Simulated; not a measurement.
## CHBF2Te, SMILES FC1(F)B[Te]1: vertical energies of changing the electron count, step by step

With the Python package of the program (0.2.0).

Run as a notebook:

```python
from dataclasses import dataclass

import dft as az


@dataclass(frozen=True)
class RunConfig:
    basis_set: str = "def2-SVPD"
    xc: str = "pbe0"
```

```python
opts = RunConfig()
```

```python
def single_point(molecule, charge=0, unpaired=0):
    calc = (
        molecule.calculation()
        .basis(gaussian=opts.basis_set)
        .functional(opts.xc)
    )
    if charge:
        calc = calc.charge(charge)
    if unpaired:
        calc = calc.spin("collinear", total=unpaired)
    report = calc.run(threads=1).report
    if report["published_state_doubts"]:
        print("  doubts:", report["published_state_doubts"])
    return report["free_energy_ev"]
```

```python
GEOMETRY = """
F     1.20650   -0.88490    0.83570
C     0.14280   -0.54050   -0.06810
F    -0.77370   -1.56830   -0.31620
B    -0.47110    0.84980    0.20270
Te    0.74860    0.43940   -1.74600
H    -0.81100    1.64050    1.04590
"""

system = az.Crystal.molecule()
for line in GEOMETRY.strip().splitlines():
    symbol, *xyz = line.split()
    system = system.atom(symbol, [float(v) for v in xyz])
```

```python
# total-energy differences at one geometry
parent = single_point(system, 0, 0)
cation = single_point(system, 1, 1)
print(f"E(N)   = {parent:.5f} eV")
print(f"E(N-1) = {cation:.5f} eV  (1 unpaired)")
print(f"vertical ionisation energy {cation - parent:.3f} eV")
anion = single_point(system, -1, 1)
print(f"E(N+1) = {anion:.5f} eV  (1 unpaired)")
print(f"vertical electron affinity {parent - anion:.3f} eV" + ("" if anion < parent else " (unbound in this basis)"))
print(f"fundamental gap IP - EA = {cation + anion - 2 * parent:.3f} eV")
```

    E(N)   = -14442.21932 eV
    E(N-1) = -14432.82462 eV  (1 unpaired)
    vertical ionisation energy 9.395 eV
    E(N+1) = -14443.49249 eV  (1 unpaired)
    vertical electron affinity 1.273 eV
    fundamental gap IP - EA = 8.122 eV

At this unrelaxed geometry removing an electron costs 9.39 eV and adding one releases 1.27 eV.

Notes:
- Total energies depend on the basis set; only differences at equal settings carry meaning.
- The geometry is a force-field or estimated start, not a minimum of this method, and the basis set is short of its limit. All parts are taken at fixed geometry, without zero-point energy. At an unrelaxed start these energies can be a whole eV from those at the minimum, and a small affinity can change sign.
- def2 sets replace the cores of elements past krypton by effective core potentials.
- Finished in 50 s on 1 thread of Arm Neoverse N1, with other jobs on the host, peak memory 0.43 GiB.
